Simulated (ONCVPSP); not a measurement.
# An ONCV potential for nitrogen, from input to tests

Aim: build the potential from the settings below, then test how well it stands in for the atom: other configurations, scattering, ghost states and the plane-wave cutoff that it needs.

Program: ONCVPSP 4.0.1.1 (patched build). Reference atom: LDA (Perdew-Wang 92), scalar-relativistic, spherical and spin-unpolarised. All values are calculated.

### 1 Starting point

The settings as typed:

| Quantity | Value |
| --- | --- |
| element | nitrogen (N, Z = 7) |
| type | optimised norm-conserving Vanderbilt (ONCV) |
| frozen core | none |
| valence charge | 7 |
| reference configuration | 1s2 2s1.75 2p3.25 |
| partial waves | 1s+2s: rc 0.45 bohr, ncon 4, nbas 8, qcut 21.1 1/bohr, 2 projectors; 2p: rc 1.20 bohr, ncon 5, nbas 10, qcut 6.7 1/bohr, 1 projector; d scattering state at 0.27 Ha: rc 1.00 bohr, ncon 4, nbas 8, qcut 10.9 1/bohr, 2 projectors, debl 0.7 Ha |
| local potential | polynomial inside 0.45 bohr (lpopt 5, dvloc0 0 Ha) |
| core correction | not asked for |

The nodes and maxima of the atom's own shells, from an earlier all-electron run, set the scale for the radii.

All-electron outer shells of the reference configuration (LDA (PZ), scalar-relativistic, ld1.x):

```tsv
shell	level (eV)	outermost node (bohr)	outermost maximum (bohr)
1s	-381.71	–	0.15
2s	-18.54	0.32	1.02
2p	-7.34	–	0.97
```

### 2 The generation run

File N.dat:

```
# ATOM AND REFERENCE CONFIGURATION
# atsym  z   nc   nv     iexc    psfile
  N 7.00    0    3  -001012      upf
#
#   n    l    f
    1    0    2.00
    2    0    1.75
    2    1    3.25
#
# PSEUDOPOTENTIAL AND OPTIMIZATION
# lmax
    2
#
#   l,   rc,      ep,       ncon, nbas, qcut
    0    0.45    0.00    4    8   21.10
    1    1.20    0.00    5   10    6.70
    2    1.00    0.27    4    8   10.90
#
# LOCAL POTENTIAL
# lloc, lpopt,  rc(5),   dvloc0
    4    5    0.45    0.00
#
# VANDERBILT-KLEINMAN-BYLANDER PROJECTORs
# l, nproj, debl
    0    2    0.80
    1    1    2.30
    2    2    0.70
#
# MODEL CORE CHARGE
# icmod, fcfact, rcfact
    0    0.00    0.00
#
# LOG DERIVATIVE ANALYSIS
# epsh1, epsh2, depsh
  -12.00    5.00    0.04
#
# OUTPUT GRID
# rlmax, drl
    6.00    0.01
#
# TEST CONFIGURATIONS
# ncnf
    4
# nvcnf
#   n    l    f
    3
    1    0    2.00
    2    0    2.00
    2    1    3.00
#
    3
    1    0    2.00
    2    0    2.00
    2    1    2.00
#
    3
    1    0    2.00
    2    0    2.00
    2    1    1.00
#
    3
    1    0    1.00
    2    0    2.00
    2    1    3.00
#
```

Command:

```bash
$ oncvpsp.x < N.dat > N.out
```

What the program wrote to N.out (without the consistency checks and plot data):

```text
ONCVPSP  (Optimized Norm-Conservinng Vanderbilt PSeudopotential)
scalar-relativistic version 4.0.1.1, modified

#   n    l    f        energy (Ha)
    1    0    2.00    -1.4026905E+01
    2    0    1.75    -6.8115047E-01
    2    1    3.25    -2.6980639E-01

Reference configufation results
  iterations    23
  all-electron total energy (Ha)   -5.39517837D+01

Begin loop to  construct optimized pseudo wave functions
and semi-local pseudopoentials for all angular momenta

Calculating optimized projector #   1

 for l=   0

    Fraction of norm inside rc  0.928030
    Optimizing pswf for qcut=  21.10 a_B^-1,  ecut= 222.65 Ha
    Residual kinetic energy error=  1.99D-03 Ha

    Energy error per electron        Cutoff
         Ha          eV             Ha
         0.01000     0.27211      191.40
         0.00100     0.02721      318.21
         0.00010     0.00272      845.46
         0.00001     0.00027     1172.06

Calculating optimized projector #   2

 for l=   0

    Fraction of norm inside rc  0.029687
    Optimizing pswf for qcut=  21.10 a_B^-1,  ecut= 222.65 Ha
    Residual kinetic energy error=  4.97D-04 Ha

    Energy error per electron        Cutoff
         Ha          eV             Ha
         0.01000     0.27211      157.45
         0.00100     0.02721      208.15
         0.00010     0.00272      362.87
         0.00001     0.00027      974.43

Calculating optimized projector #   1

 for l=   1

    Fraction of norm inside rc  0.448966
    Optimizing pswf for qcut=   6.70 a_B^-1,  ecut=  22.43 Ha
    Residual kinetic energy error=  7.51D-03 Ha

    Energy error per electron        Cutoff
         Ha          eV             Ha
         0.01000     0.27211       21.39
         0.00100     0.02721      116.38
         0.00010     0.00272      221.60
         0.00001     0.00027      245.52

   Wellstate for l =  2  n =  3
     eigenvalue =   0.2700
     asymptotic potential =   0.7700
     half-point radius =  8.1512

   Wellstate for l =  2  n =  4
     eigenvalue =   0.9700
     asymptotic potential =   1.4700
     half-point radius =  5.5303

Calculating optimized projector #   1

 for l=   2

    Fraction of norm inside rc  0.000842
    Optimizing pswf for qcut=  10.90 a_B^-1,  ecut=  59.43 Ha
    Residual kinetic energy error=  1.92D-08 Ha

    Energy error per electron        Cutoff
         Ha          eV             Ha
         0.01000     0.27211        1.15
         0.00100     0.02721        4.22
         0.00010     0.00272       11.72
         0.00001     0.00027       24.33

Calculating optimized projector #   2

 for l=   2

    Fraction of norm inside rc  0.009231
    Optimizing pswf for qcut=  10.90 a_B^-1,  ecut=  59.43 Ha
    Residual kinetic energy error=  2.57D-07 Ha

    Energy error per electron        Cutoff
         Ha          eV             Ha
         0.01000     0.27211        5.19
         0.00100     0.02721       13.37
         0.00010     0.00272       26.56
         0.00001     0.00027       40.99

Construct Vanderbilt / Kleinmman-Bylander projectors

B matrix Hermiticity error, ll=   0
   1   2    2.0662E-03

  Orthonormal projector coefficients -3.5421E+01 -1.1467E+01

B matrix Hermiticity error, ll=   2
   1   2    2.8751E-07

  Orthonormal projector coefficients -1.4612E+01 -8.4977E+00

Pseudoatom total energy  -53.201476

Diagnostic tests using Vanderbilt-Kleinman-Bylander pseudopotentials
  1 or more projectors used as specified by nproj input data

   l    rcore       rmatch      e in        delta e   norm test  slope test

   0   0.4525793   0.4663205 -14.0269046  -0.0000144   1.0003804   1.0003452
   0   0.4525793   0.4663205  -0.6811505   0.0000676   1.0001394   1.0001277

   1   1.2071562   1.2438081  -0.2698064  -0.0000033   0.9999996   1.0000170

   2   1.0028271   1.0332751   0.2700000   0.0000025   1.0000661   1.0000661
   2   1.0028271   1.0332751   0.9700000   0.0000095   1.0000800   1.0000800

 Testing for bound ghosts
   n   l    E NL Schr. Eq   E Basis Diag.   E Cutoff

   1   0      -14.026919      -14.026357   1283.64
   2   0       -0.681083        1.223694   1283.64

   2   1       -0.269810       -0.242814    270.33

 Testing for highly-localized positive-energy ghosts
       l    <radius>/rc     E Basis Diag.   E Cutoff

Test configuration 0

   n   l     f        eae           eps        diff
   1   0  2.0000  -14.02690464  -14.02691904   -1.44D-05
   2   0  1.7500   -0.68115047   -0.68108283    6.76D-05
   2   1  3.2500   -0.26980639   -0.26980966   -3.27D-06

    Total energies and differences
      AE_ref= -5.39517837D+01  AE_tst= -5.39517837D+01  dif=  0.00D+00
      PS_ref= -5.32014760D+01  PS_tst= -5.32014760D+01  dif=  1.21D-13
      PSP excitation error= -1.21D-13

Test configuration 1

   n   l     f        eae           eps        diff
   1   0  2.0000  -14.02021223  -14.01700841    3.20D-03
   2   0  2.0000   -0.67696345   -0.67685294    1.11D-04
   2   1  3.0000   -0.26603821   -0.26593462    1.04D-04

    Total energies and differences
      AE_ref= -5.39517837D+01  AE_tst= -5.40545669D+01  dif= -1.03D-01
      PS_ref= -5.32014760D+01  PS_tst= -5.33042501D+01  dif= -1.03D-01
      PSP excitation error= -9.15D-06

Test configuration 2

   n   l     f        eae           eps        diff
   1   0  2.0000  -14.64322031  -14.63288128    1.03D-02
   2   0  2.0000   -1.18520382   -1.18507251    1.31D-04
   2   1  2.0000   -0.76502799   -0.76382009    1.21D-03

    Total energies and differences
      AE_ref= -5.39517837D+01  AE_tst= -5.35499663D+01  dif=  4.02D-01
      PS_ref= -5.32014760D+01  PS_tst= -5.28001114D+01  dif=  4.01D-01
      PSP excitation error=  4.53D-04

Test configuration 3

   n   l     f        eae           eps        diff
   1   0  2.0000  -15.45785262  -15.42847146    2.94D-02
   2   0  2.0000   -1.79689495   -1.79500252    1.89D-03
   2   1  1.0000   -1.38248897   -1.37616860    6.32D-03

    Total energies and differences
      AE_ref= -5.39517837D+01  AE_tst= -5.24852504D+01  dif=  1.47D+00
      PS_ref= -5.32014760D+01  PS_tst= -5.17386144D+01  dif=  1.46D+00
      PSP excitation error=  3.67D-03

Test configuration 4

   n   l     f        eae           eps        diff
   1   0  1.0000  -16.64435644  -16.50651668    1.38D-01
   2   0  2.0000   -1.33214884   -1.34309922   -1.10D-02
   2   1  3.0000   -0.92590558   -0.91340778    1.25D-02

    Total energies and differences
      AE_ref= -5.39517837D+01  AE_tst= -3.87390337D+01  dif=  1.52D+01
      PS_ref= -5.32014760D+01  PS_tst= -3.80554390D+01  dif=  1.51D+01
      PSP excitation error=  6.67D-02
```

Wall time 4.4 s (1 thread of Neoverse-N1, shared host).

Partial waves on a coarse radial grid (AE all-electron, PS pseudo):

```tsv
r (bohr)	1s AE	1s PS	2p AE	2p PS
0.060	1.3799	1.0105	0.0301	0.0130
0.120	1.8308	1.7097	0.0990	0.0498
0.180	1.8371	1.9516	0.1851	0.1059
0.240	1.6493	1.8164	0.2758	0.1778
0.300	1.3951	1.4916	0.3638	0.2634
0.360	1.1381	1.1594	0.4450	0.3581
0.420	0.9063	0.9064	0.5173	0.4540
0.480	0.7095	0.7092	0.5798	0.5429
0.540	0.5485	0.5483	0.6327	0.6209
0.600	0.4198	0.4197	0.6762	0.6881
0.660	0.3191	0.3190	0.7109	0.7437
0.720	0.2410	0.2409	0.7375	0.7841
0.780	0.1812	0.1811	0.7569	0.8052
0.840	0.1356	0.1355	0.7699	0.8081
0.900	0.1011	0.1011	0.7773	0.8000
0.960	0.0752	0.0752	0.7798	0.7894
1.020	0.0558	0.0558	0.7782	0.7807
1.080	0.0413	0.0413	0.7731	0.7734
1.140	0.0306	0.0305	0.7650	0.7650
1.200	0.0226	0.0225	0.7545	0.7545
1.260	0.0166	0.0166	0.7420	0.7420
1.320	0.0122	0.0122	0.7278	0.7278
1.380	0.0090	0.0090	0.7124	0.7124
1.440	0.0066	0.0066	0.6959	0.6959
1.500	0.0049	0.0049	0.6787	0.6787
1.560	0.0036	0.0036	0.6609	0.6609
```

### 3 Transferability, from the output's test configurations

The tests as a table, with energies relative to 1s2 2s1.75 2p3.25.

| valence configuration | charge | ΔE all-electron (eV) | error AE − PS (meV) |
| --- | --- | --- | --- |
| 1s2 2s2 2p3 | 0 | -2.797 | -0.2 |
| 1s2 2s2 2p2 | +1 | 10.934 | +12 |
| 1s2 2s2 2p1 | +2 | 39.906 | +100 |
| 1s1 2s2 2p3 | +1 | 413.960 | +1815 |

### 4 Scattering by logarithmic derivatives

Taken from the files of the generation run. The phase is arctan(r·R′/R) of the radial function R, unwrapped, with energies in Ha. A pole is an energy at which the radial function vanishes at the test radius. The pseudo phase is shifted by a multiple of π to meet the all-electron one at the reference energy. Levels narrower than the energy grid can be missing from the poles. The last column is the largest difference on the grid between −0.5 and +0.5 Ha.

```tsv
channel	radius (bohr)	reference (Ha)	poles AE	poles PS	window around the reference with phases within 0.05 rad (Ha)	largest difference near zero (rad)
s	0.46	-0.68	-10.74	-10.74	the whole range	0.000
p	1.22	-0.27	1.70	1.76	below 3.5	0.001
d	1.01	0.27	none	none	the whole range	0.000
```

Phases (rad) along the scan:

```tsv
E (Ha)	p AE	p PS	d AE	d PS
-11.96	1.365	1.364	1.339	1.339
-11.08	1.354	1.354	1.330	1.330
-10.20	1.342	1.342	1.319	1.319
-9.32	1.328	1.328	1.307	1.307
-8.44	1.312	1.312	1.293	1.293
-7.56	1.291	1.291	1.278	1.278
-6.68	1.266	1.266	1.259	1.259
-5.80	1.232	1.232	1.238	1.238
-4.92	1.186	1.187	1.212	1.212
-4.04	1.118	1.119	1.180	1.180
-3.16	1.006	1.008	1.139	1.139
-2.28	0.784	0.788	1.087	1.087
-1.40	0.236	0.241	1.016	1.016
-0.52	-0.723	-0.723	0.916	0.916
0.36	-1.255	-1.253	0.767	0.767
1.24	-1.489	-1.483	0.534	0.534
2.12	-1.636	-1.622	0.173	0.173
3.00	-1.771	-1.740	-0.288	-0.288
3.88	-1.953	-1.879	-0.700	-0.700
4.76	-2.321	-2.107	-0.980	-0.980
```

### 5 Convergence and ghost test

From the same output: the cutoffs (Ha) at which the residual kinetic energy of the hardest occupied pseudo-wave falls to 1 and 0.1 mHa per electron are 318 Ha and 845 Ha.

The program's own ghost test: no bound ghost flagged; no localised positive-energy state flagged.

Cutoff (Ha) at which the first wave of each channel reaches a given error (Ha per electron):

```tsv
error	s	p	d
1.0e-02	191.4	21.4	1.1
3.2e-03	213.4	35.9	2.2
1.0e-03	318.2	116.4	4.2
3.2e-04	737.1	200.6	7.3
1.0e-04	845.5	221.6	11.7
3.2e-05	921.1	234.7	17.5
1.0e-05	1172.1	245.5	24.3
```

### 6 Summary of results

| quantity | value |
| --- | --- |
| cutoffs for 1 and 0.1 mHa per electron, occupied waves | 318 Ha and 845 Ha |
| bound ghosts | none found |
| GHOST(+) flags | none at low energy |
| largest test error (AE − PS) | +1815 meV, for 1s1 2s2 2p3 |
| largest phase difference near zero energy, channels read | 0.001 rad |

**Reading.** By total energies transferability is poor: the largest error is 1815 meV on 414.0 eV, for 1s1 2s2 2p3. That test lies far up in energy; among those under 40 eV, nearer to bonding, the largest error is 100 meV. By its cutoff, 318 Ha for the looser tolerance, it is very hard. The tighter tolerance needs 845 Ha, and converged work needs a cutoff nearer that. At the looser tolerance the 1s wave is the slowest; 2s needs 208 Ha. No bound ghost shows below the valence levels. Near zero energy the phases of the channels with partial waves agree within 0.001 rad.
